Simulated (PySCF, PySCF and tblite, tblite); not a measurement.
# C₆H₁₂O₂: conformers and averaged spectra

Which conformers does C₆H₁₂O₂ (`CC(C)OC1COC1`) populate, and what do their averaged NMR parameters look like?

Programs: PySCF 2.14.0 with density-fitted response routines of our own, and tblite 0.8.0. All values are computed, except where a source is named. Atoms count from 0 throughout.

## Step 1: The molecule as given

20 atoms, charge 0, multiplicity 1; geometry from: MMFF94s geometry.

Bonds of the start (Å): C0–C1 1.52, C0–H10 1.09, C0–H8 1.09, C0–H9 1.10, C1–C2 1.54, C1–H11 1.11, C1–O3 1.42, C2–H12 1.09, C2–H13 1.09, C2–H14 1.08, C4–C5 1.54, C4–C7 1.53, C4–H15 1.10, C5–H16 1.09, C5–H17 1.09, C5–O6 1.45, C7–H18 1.09, C7–H19 1.10, O3–C4 1.45, O6–C7 1.46.

## Step 2: GFN2-xTB relaxation, conformer 1

Job settings and geometry (Å):

```
{"job": {"xc": "GFN2-xTB", "basis": "xTB", "kind": "relax"}, "charge": 0, "multiplicity": 1}
C      1.902200     1.162800    -0.638900
C      1.180600     0.014300     0.044500
C      2.008300    -1.276200    -0.039900
O     -0.068700    -0.210900    -0.601600
C     -1.229100     0.393200     0.024800
C     -2.592100     0.064600    -0.616300
O     -3.149700    -0.274300     0.674700
C     -1.815900    -0.281400     1.262100
H      2.877500     1.355100    -0.187500
H      1.290400     2.078800    -0.565000
H      2.027700     0.958100    -1.707000
H      1.021400     0.248000     1.113400
H      2.144400    -1.564000    -1.078200
H      1.470500    -2.099200     0.437900
H      2.973800    -1.152300     0.436700
H     -1.087500     1.476000     0.157000
H     -2.601700    -0.788500    -1.290700
H     -3.106900     0.906700    -1.071200
H     -1.775700     0.305600     2.184000
H     -1.474500    -1.305700     1.458200
```

Command:

```console
> OMP_NUM_THREADS=1 python ens_run.py task.json out
```

This one command runs the whole study; its stages follow in the order run.

The log of the run:

```text
step      E/eV     max force
  0    -736.47544    1.526
  1    -736.55022    0.502
  2    -736.56212    0.220
  3    -736.56961    0.280
  4    -736.57753    0.256
  5    -736.58156    0.208
  6    -736.58618    0.182
  7    -736.58988    0.166
  8    -736.59328    0.195
  9    -736.59586    0.135
 10    -736.59755    0.085
 11    -736.59839    0.060
 12    -736.59885    0.046
 13    -736.59923    0.060
 14    -736.59962    0.055
 15    -736.60001    0.047
 16    -736.60045    0.049
 17    -736.60097    0.055
 18    -736.60154    0.073
 19    -736.60202    0.056
 20    -736.60238    0.040
 21    -736.60271    0.049
 22    -736.60308    0.055
 23    -736.60346    0.057
 24    -736.60376    0.034
 25    -736.60376    0.034
 26    -736.60390    0.032
 27    -736.60426    0.028
 28    -736.60436    0.029
 29    -736.60456    0.030
 30    -736.60471    0.034
 31    -736.60487    0.027
 32    -736.60501    0.024
 33    -736.60516    0.022
 34    -736.60531    0.028
 35    -736.60544    0.023
 36    -736.60554    0.021
 37    -736.60563    0.022
 38    -736.60575    0.033
 39    -736.60595    0.038
 40    -736.60619    0.035
 41    -736.60642    0.038
 42    -736.60659    0.036
 43    -736.60675    0.028
 44    -736.60691    0.030
 45    -736.60706    0.033
 46    -736.60718    0.028
 47    -736.60729    0.027
 48    -736.60742    0.033
 49    -736.60757    0.035
 50    -736.60770    0.029
 51    -736.60782    0.020
 52    -736.60792    0.023
 53    -736.60801    0.021
 54    -736.60809    0.020
 55    -736.60814    0.017
 56    -736.60818    0.015
 57    -736.60822    0.014
 58    -736.60827    0.015
 59    -736.60831    0.016
 60    -736.60836    0.020
 61    -736.60842    0.024
 62    -736.60849    0.020
 63    -736.60855    0.016
 64    -736.60860    0.017
 65    -736.60865    0.017
 66    -736.60872    0.021
 67    -736.60882    0.026
 68    -736.60893    0.027
 69    -736.60902    0.021
 70    -736.60911    0.024
 71    -736.60919    0.024
 72    -736.60928    0.021
 73    -736.60936    0.020
 74    -736.60945    0.024
 75    -736.60956    0.027
 76    -736.60971    0.029
 77    -736.60988    0.028
 78    -736.61002    0.022
 79    -736.61011    0.018
 80    -736.61019    0.019
 81    -736.61026    0.021
 82    -736.61035    0.018
 83    -736.61042    0.022
 84    -736.61048    0.017
 85    -736.61054    0.019
 86    -736.61061    0.018
 87    -736.61068    0.019
 88    -736.61075    0.021
 89    -736.61079    0.015
 90    -736.61082    0.013
 91    -736.61084    0.010
 92    -736.61086    0.009
 93    -736.61087    0.008
 94    -736.61088    0.006
 95    -736.61088    0.007
 96    -736.61089    0.009
 97    -736.61091    0.011
 98    -736.61092    0.014
 99    -736.61095    0.012
100    -736.61098    0.013
101    -736.61101    0.015
102    -736.61105    0.016
103    -736.61108    0.018
104    -736.61111    0.017
105    -736.61115    0.016
106    -736.61121    0.019
107    -736.61128    0.023
108    -736.61136    0.019
109    -736.61144    0.023
110    -736.61152    0.026
111    -736.61161    0.024
112    -736.61172    0.025
113    -736.61183    0.021
114    -736.61192    0.014
115    -736.61196    0.018
116    -736.61198    0.010
117    -736.61200    0.009
118    -736.61201    0.005
119    -736.61202    0.004
120    -736.61202    0.004
121    -736.61203    0.004
122    -736.61203    0.004
123    -736.61204    0.004
124    -736.61204    0.005
125    -736.61204    0.006
126    -736.61205    0.005
127    -736.61206    0.006
128    -736.61207    0.008
129    -736.61208    0.008
130    -736.61209    0.009
131    -736.61211    0.009
132    -736.61213    0.010
133    -736.61215    0.010
134    -736.61217    0.013
135    -736.61218    0.012
136    -736.61219    0.009
137    -736.61220    0.008
138    -736.61221    0.006
139    -736.61221    0.004
```

The energy fell by 0.137 eV, and the atoms moved 0.20 Å (root mean square).

GFN2-xTB relaxation, conformer 2:

Job settings and geometry (Å):

```
{"job": {"xc": "GFN2-xTB", "basis": "xTB", "kind": "relax"}, "charge": 0, "multiplicity": 1}
C      1.834000    -0.640000     0.836000
C      0.983900    -0.070100    -0.313800
C      1.870800     0.661600    -1.305100
O      0.059400     0.869000     0.240000
C     -1.363900     0.632800     0.094200
C     -1.931500     0.343800    -1.310500
O     -2.414800    -0.951500    -0.899400
C     -1.950100    -0.723300     0.463100
H      1.190600    -1.148800     1.567100
H      2.338200     0.162000     1.382400
H      2.566800    -1.352100     0.468300
H      0.470600    -0.900100    -0.810200
H      2.374600     1.508200    -0.825400
H      1.251800     1.086000    -2.114100
H      2.604000     0.008000    -1.751400
H     -1.904100     1.456400     0.588200
H     -1.200000     0.262800    -2.117900
H     -2.747100     0.992900    -1.621900
H     -2.793400    -0.689200     1.169400
H     -1.244900    -1.497700     0.782600
```

The log of the run:

```text
step      E/eV     max force
  0    -736.46880    1.744
  1    -736.55086    0.601
  2    -736.56699    0.468
  3    -736.57648    0.323
  4    -736.58543    0.284
  5    -736.58991    0.192
  6    -736.59364    0.150
  7    -736.59542    0.077
  8    -736.59648    0.078
  9    -736.59729    0.079
 10    -736.59801    0.077
 11    -736.59850    0.045
 12    -736.59886    0.043
 13    -736.59922    0.044
 14    -736.59967    0.064
 15    -736.60014    0.056
 16    -736.60056    0.046
 17    -736.60091    0.039
 18    -736.60091    0.039
 19    -736.60106    0.032
 20    -736.60132    0.025
 21    -736.60140    0.025
 22    -736.60163    0.028
 23    -736.60176    0.026
 24    -736.60190    0.024
 25    -736.60201    0.024
 26    -736.60212    0.024
 27    -736.60223    0.025
 28    -736.60232    0.025
 29    -736.60242    0.025
 30    -736.60252    0.024
 31    -736.60262    0.025
 32    -736.60272    0.031
 33    -736.60284    0.036
 34    -736.60296    0.032
 35    -736.60306    0.018
 36    -736.60312    0.016
 37    -736.60315    0.012
 38    -736.60318    0.015
 39    -736.60320    0.012
 40    -736.60322    0.010
 41    -736.60324    0.009
 42    -736.60326    0.017
 43    -736.60330    0.023
 44    -736.60335    0.020
 45    -736.60340    0.018
 46    -736.60345    0.021
 47    -736.60351    0.028
 48    -736.60358    0.028
 49    -736.60365    0.021
 50    -736.60369    0.015
 51    -736.60371    0.012
 52    -736.60372    0.012
 53    -736.60374    0.012
 54    -736.60376    0.012
 55    -736.60378    0.012
 56    -736.60379    0.010
 57    -736.60381    0.012
 58    -736.60382    0.010
 59    -736.60383    0.005
 60    -736.60384    0.004
```

Relaxing gained 0.135 eV and moved the atoms by 0.06 Å on average (rms).

## Step 3: Shieldings, conformer 1: CAM-B3LYP/pcSseg-1 in dichloromethane

Job settings and geometry (Å):

```
{"job": {"xc": "CAM-B3LYP", "basis": "pcSseg-1", "solvent": "dichloromethane", "kind": "nmr", "pop": true}, "charge": 0, "multiplicity": 1}
C      1.800646     1.172301    -0.504872
C      1.147852    -0.083453     0.075566
C      2.015131    -1.313325    -0.171515
O     -0.114260    -0.344318    -0.535741
C     -1.184524     0.387806    -0.027650
C     -2.535433    -0.008487    -0.632162
O     -3.074748    -0.271843     0.663868
C     -1.808799    -0.089704     1.300372
H      2.781420     1.317140    -0.060727
H      1.198619     2.055404    -0.304818
H      1.909262     1.062600    -1.580925
H      0.999568     0.049228     1.159130
H      2.141928    -1.459018    -1.240542
H      1.536460    -2.196544     0.242001
H      2.989073    -1.185494     0.292077
H     -0.989596     1.467379    -0.049151
H     -2.473231    -0.914039    -1.241080
H     -3.087969     0.769466    -1.161609
H     -1.857847     0.634647     2.116461
H     -1.398701    -1.039070     1.658281
```

The log of the run:

```text
coarse grid: 16128 points
cycle   1  E = -385.8252155859  dE =  1.256e+00  |g| = 8.305e-01  |ddm| = 3.750e+00
cycle   2  E = -385.7741510460  dE =  5.106e-02  |g| = 1.027e+00  |ddm| = 1.151e+00
cycle   3  E = -385.9495046128  dE = -1.754e-01  |g| = 6.595e-02  |ddm| = 6.578e-01
cycle   4  E = -385.9502226184  dE = -7.180e-04  |g| = 2.859e-02  |ddm| = 5.314e-02
cycle   5  E = -385.9504066437  dE = -1.840e-04  |g| = 5.437e-03  |ddm| = 2.279e-02
cycle   6  E = -385.9504129737  dE = -6.330e-06  |g| = 1.562e-03  |ddm| = 4.843e-03
final grid: 154128 points
cycle   7  E = -386.0400379783  dE = -4.043e-05  |g| = 6.086e-03  |ddm| = 1.838e-02
cycle   8  E = -386.0400362946  dE =  1.684e-06  |g| = 7.101e-03  |ddm| = 7.614e-03
cycle   9  E = -386.0400452227  dE = -8.928e-06  |g| = 6.760e-04  |ddm| = 4.157e-03
cycle  10  E = -386.0400453065  dE = -8.379e-08  |g| = 1.590e-04  |ddm| = 6.009e-04
cycle  11  E = -386.0400453126  dE = -6.131e-09  |g| = 1.954e-05  |ddm| = 1.896e-04
cycle  12  E = -386.0400453127  dE = -1.006e-10  |g| = 9.602e-06  |ddm| = 3.377e-05
converged SCF energy = -386.0400453127

GIAO shielding tensors (ppm)
atom      isotropic    diamagn.    paramagn.     s11        s22        s33       span
  0 C      164.523     247.975     -83.452    143.269    162.784    187.516     44.247
  1 C      112.233     243.081    -130.848     80.814     99.647    156.238     75.424
  2 C      158.644     246.820     -88.176    137.990    151.952    185.989     48.000
  3 O      246.632     403.098    -156.467    216.074    254.952    268.869     52.795
  4 C      112.409     238.082    -125.673     80.620    112.001    144.606     63.987
  5 C      102.429     250.278    -147.849     70.889     83.974    152.423     81.534
  6 O      350.514     401.410     -50.896    287.886    365.504    398.151    110.264
  7 C      100.547     250.719    -150.172     72.513     83.360    145.769     73.256
  8 H       30.905      29.766       1.139     26.617     28.644     37.454     10.837
  9 H       30.036      31.484      -1.448     24.852     29.471     35.785     10.933
 10 H       31.015      30.848       0.168     28.045     28.921     36.079      8.034
 11 H       28.350      33.528      -5.178     25.646     28.665     30.740      5.093
 12 H       30.549      30.506       0.043     27.695     28.762     35.190      7.495
 13 H       30.319      30.841      -0.523     25.993     28.581     36.382     10.389
 14 H       30.673      29.239       1.434     26.448     28.447     37.125     10.677
 15 H       26.738      31.194      -4.456     21.526     26.977     31.712     10.185
 16 H       26.884      30.920      -4.036     23.692     27.089     29.872      6.181
 17 H       26.743      29.431      -2.688     23.788     25.840     30.602      6.814
 18 H       26.778      30.716      -3.938     23.465     26.844     30.025      6.560
 19 H       26.856      32.056      -5.199     23.202     27.534     29.833      6.631
```

It took 34 s on 1 thread of Intel Xeon 6975P-C, shared host; peak memory 1.1 GiB.

This run: HOMO -8.65 eV, LUMO 2.35 eV; dipole 3.25 D.

## Step 4: Shieldings, conformer 2: CAM-B3LYP/pcSseg-1 in dichloromethane

Job settings and geometry (Å):

```
{"job": {"xc": "CAM-B3LYP", "basis": "pcSseg-1", "solvent": "dichloromethane", "kind": "nmr", "pop": false}, "charge": 0, "multiplicity": 1}
C      1.802999    -0.630340     0.846069
C      0.961565    -0.055761    -0.293114
C      1.840121     0.678442    -1.305500
O      0.019832     0.872748     0.255526
C     -1.336261     0.627349     0.084845
C     -1.909024     0.333070    -1.317398
O     -2.478985    -0.894269    -0.857344
C     -1.937203    -0.744330     0.456772
H      1.169857    -1.141951     1.567019
H      2.320403     0.176576     1.357676
H      2.534403    -1.332981     0.455860
H      0.433983    -0.872935    -0.799688
H      2.358079     1.496141    -0.811855
H      1.233419     1.092253    -2.107404
H      2.572002    -0.002840    -1.730991
H     -1.828911     1.464500     0.584902
H     -1.167000     0.168302    -2.103202
H     -2.668912     1.032265    -1.673881
H     -2.714813    -0.728151     1.223917
H     -1.210703    -1.527408     0.689611
```

The log of the run:

```text
coarse grid: 16128 points
cycle   1  E = -385.8203900733  dE =  1.247e+00  |g| = 8.322e-01  |ddm| = 3.748e+00
cycle   2  E = -385.7671306049  dE =  5.326e-02  |g| = 1.034e+00  |ddm| = 1.153e+00
cycle   3  E = -385.9448926956  dE = -1.778e-01  |g| = 6.732e-02  |ddm| = 6.575e-01
cycle   4  E = -385.9456521339  dE = -7.594e-04  |g| = 2.890e-02  |ddm| = 5.446e-02
cycle   5  E = -385.9458412096  dE = -1.891e-04  |g| = 5.492e-03  |ddm| = 2.315e-02
cycle   6  E = -385.9458476442  dE = -6.435e-06  |g| = 1.698e-03  |ddm| = 5.137e-03
final grid: 154128 points
cycle   7  E = -386.0370078149  dE = -4.680e-05  |g| = 6.314e-03  |ddm| = 2.299e-02
cycle   8  E = -386.0370060102  dE =  1.805e-06  |g| = 7.399e-03  |ddm| = 8.365e-03
cycle   9  E = -386.0370158479  dE = -9.838e-06  |g| = 7.188e-04  |ddm| = 4.342e-03
cycle  10  E = -386.0370159412  dE = -9.338e-08  |g| = 1.824e-04  |ddm| = 6.400e-04
cycle  11  E = -386.0370159489  dE = -7.649e-09  |g| = 2.280e-05  |ddm| = 2.067e-04
cycle  12  E = -386.0370159490  dE = -1.356e-10  |g| = 1.026e-05  |ddm| = 3.479e-05
converged SCF energy = -386.0370159490

GIAO shielding tensors (ppm)
atom      isotropic    diamagn.    paramagn.     s11        s22        s33       span
  0 C      158.494     246.901     -88.407    139.818    150.490    185.173     45.356
  1 C      115.732     244.579    -128.847     84.109    105.865    157.224     73.115
  2 C      158.510     246.383     -87.873    139.858    150.488    185.184     45.327
  3 O      262.311     402.012    -139.701    241.131    261.926    283.875     42.743
  4 C      108.319     238.321    -130.001     80.291    104.056    140.610     60.319
  5 C      103.345     251.773    -148.429     63.466     84.972    161.596     98.130
  6 O      344.898     401.555     -56.657    282.558    366.979    385.157    102.599
  7 C      103.341     251.134    -147.793     63.477     84.962    161.585     98.109
  8 H       30.405      31.347      -0.942     25.946     29.303     35.965     10.019
  9 H       30.545      30.654      -0.108     27.558     28.722     35.356      7.797
 10 H       30.602      29.873       0.728     26.505     28.086     37.214     10.709
 11 H       27.416      34.040      -6.624     24.885     28.355     29.009      4.124
 12 H       30.545      30.225       0.320     27.557     28.720     35.359      7.802
 13 H       30.405      30.645      -0.241     25.948     29.295     35.971     10.022
 14 H       30.603      29.377       1.227     26.506     28.090     37.214     10.708
 15 H       26.573      29.768      -3.195     21.047     26.212     32.460     11.413
 16 H       26.599      32.009      -5.410     23.098     27.274     29.424      6.326
 17 H       26.743      29.638      -2.895     23.718     25.738     30.773      7.054
 18 H       26.743      30.044      -3.301     23.719     25.738     30.771      7.052
 19 H       26.597      32.348      -5.751     23.092     27.280     29.420      6.329
```

Wall time 29 s (1 thread of Intel Xeon 6975P-C, shared host); peak memory 1.1 GiB.

Key values: HOMO -8.69 eV, LUMO 2.45 eV; dipole 1.24 D.

## Step 5: Boltzmann average: properties at CAM-B3LYP/pcSseg-1 in dichloromethane

Job settings and geometry (Å):

```
{"job": {"study": "conf", "smiles": "CC(C)OC1COC1", "search": {"seed": 2469, "n_embed": 90, "ff_keep": 18, "window": 3.0, "nmax": 10, "temps": [200, 250, 298.15, 350, 400], "t_ref": 298.15, "order": 0.001}, "level": {"nmr": {"xc": "CAM-B3LYP", "basis": "pcSseg-1", "solvent": "dichloromethane"}}, "kind": "conf"}, "charge": 0, "multiplicity": 1}
C      1.800646     1.172301    -0.504872
C      1.147852    -0.083453     0.075566
C      2.015131    -1.313325    -0.171515
O     -0.114260    -0.344318    -0.535741
C     -1.184524     0.387806    -0.027650
C     -2.535433    -0.008487    -0.632162
O     -3.074748    -0.271843     0.663868
C     -1.808799    -0.089704     1.300372
H      2.781420     1.317140    -0.060727
H      1.198619     2.055404    -0.304818
H      1.909262     1.062600    -1.580925
H      0.999568     0.049228     1.159130
H      2.141928    -1.459018    -1.240542
H      1.536460    -2.196544     0.242001
H      2.989073    -1.185494     0.292077
H     -0.989596     1.467379    -0.049151
H     -2.473231    -0.914039    -1.241080
H     -3.087969     0.769466    -1.161609
H     -1.857847     0.634647     2.116461
H     -1.398701    -1.039070     1.658281
```

The log of the run:

```text
conformer  sym    E(xTB)   E(DFT)   G(298.15 K)  weight  dipole/D
    1     C1      0.000    0.000    0.000   0.9801    3.247
    2     Cs      0.193    1.503    2.310   0.0198    1.236

mean shielding (ppm) by class
class atoms           200 K      250 K   298.15 K      350 K      400 K
  0 C  0,2          161.568    161.547    161.522    161.492    161.461
  1 C  1            112.251    112.274    112.302    112.337    112.372
  2 O  3            246.712    246.815    246.943    247.098    247.255
  3 C  4            112.388    112.361    112.328    112.287    112.247
  4 C  5,7          101.497     101.51    101.525    101.543    101.562
  5 O  6            350.485    350.448    350.402    350.347    350.291
  6 H  8,9,10        30.583     30.582     30.582     30.581      30.58
  7 H  11            28.346     28.339     28.332     28.323     28.313
  8 H  15            26.737     26.736     26.735     26.733     26.732
  9 H  16,19         26.869     26.867     26.865     26.862      26.86
 10 H  17,18          26.76      26.76      26.76      26.76      26.76
```

The search (ETKDG and KDG, MMFF94s, GFN2-xTB) embedded 90 structures, kept 2 distinct ones after the force field and 2 after xTB; 2 were carried on (window 3.0 kcal/mol at the search's own energies). Energies: CAM-B3LYP/pcSseg-1 in dichloromethane with D3(BJ).

The conformers at 298 K:

| no. | group | mirror pair | ΔE xTB | ΔE DFT | ΔG | weight (%) | μ (D) | C0–C1–O3–C4 (°) | C1–O3–C4–C5 (°) | A, B, C (GHz) |
| --- | --- | --- | --- | --- | --- | --- | --- | --- | --- | --- |
| 1 | C1 | yes | 0.00 | 0.00 | 0.00 | 98.0 | 3.25 | -82 | -175 | 4.61, 1.08, 1.03 |
| 2 | Cs | no | 0.19 | 1.50 | 2.31 | 2.0 | 1.24 | -120 | -51 | 3.72, 1.32, 1.18 |

Energies in kcal/mol. ΔG holds xTB vibrations and rotation, symmetry numbers and mirror pairs.

Weights (%) by temperature:

| no. | 200 K | 250 K | 298 K | 350 K | 400 K |
| --- | --- | --- | --- | --- | --- |
| 1 | 99.5 | 98.8 | 98.0 | 97.0 | 96.0 |
| 2 | 0.5 | 1.2 | 2.0 | 3.0 | 4.0 |

Other ways of weighting, at the same temperature:

| scheme | 1 | 2 | mean μ (D) |
| --- | --- | --- | --- |
| DFT free energy | 98 | 2 | 3.21 |
| DFT energy, symmetry counted | 96 | 4 | 3.17 |
| DFT energy alone | 93 | 7 | 3.10 |
| xTB energy, symmetry counted | 73 | 27 | 2.71 |
| xTB free energy | 84 | 16 | 2.93 |
| lowest conformer only | 100 | 0 | 3.25 |
| equal weights | 50 | 50 | 2.24 |
| conformers found from three starts alone | 100 | 0 | 3.25 |

Shifts against references run at the same level (13C TMS 185.9, 1H TMS 31.76 ppm of shielding), by class of atoms, at 298 K:

| atoms | environment | no. 1 | no. 2 | average |
| --- | --- | --- | --- | --- |
| C5, C7 | sp3 CH2 bonded to O | 84.4 | 82.5 | 84.3 |
| C1 | sp3 CH bonded to O | 73.6 | 70.1 | 73.6 |
| C4 | sp3 CH bonded to O | 73.5 | 77.6 | 73.5 |
| C0, C2 | methyl carbon | 24.3 | 27.4 | 24.4 |
| H15 | hydrogen on an sp3 CH bonded to O | 5.02 | 5.19 | 5.02 |
| H17, H18 | hydrogen on an sp3 CH2 bonded to O | 5.00 | 5.02 | 5.00 |
| H16, H19 | hydrogen on an sp3 CH2 bonded to O | 4.89 | 5.16 | 4.89 |
| H11 | hydrogen on an sp3 CH bonded to O | 3.41 | 4.34 | 3.43 |
| H8, H9, H10 and 3 more | hydrogen on a methyl carbon | 1.18 | 1.24 | 1.18 |
| O3 | ether oxygen | 246.6 (σ) | 262.3 (σ) | 246.9 (σ) |
| O6 | ether oxygen | 350.5 (σ) | 344.9 (σ) | 350.4 (σ) |

Effective distances for nuclear Overhauser effects, ⟨r⁻⁶⟩^(−1/6) over all pairs of two classes (Å): H16···H17 2.01; H15···H17 2.48; H8···H11 2.61; H11···H15 2.73; H11···H16 2.95; H8···H15 2.99; H15···H16 3.05; H11···H17 3.41.

(Part 1 of 2 ends here.)
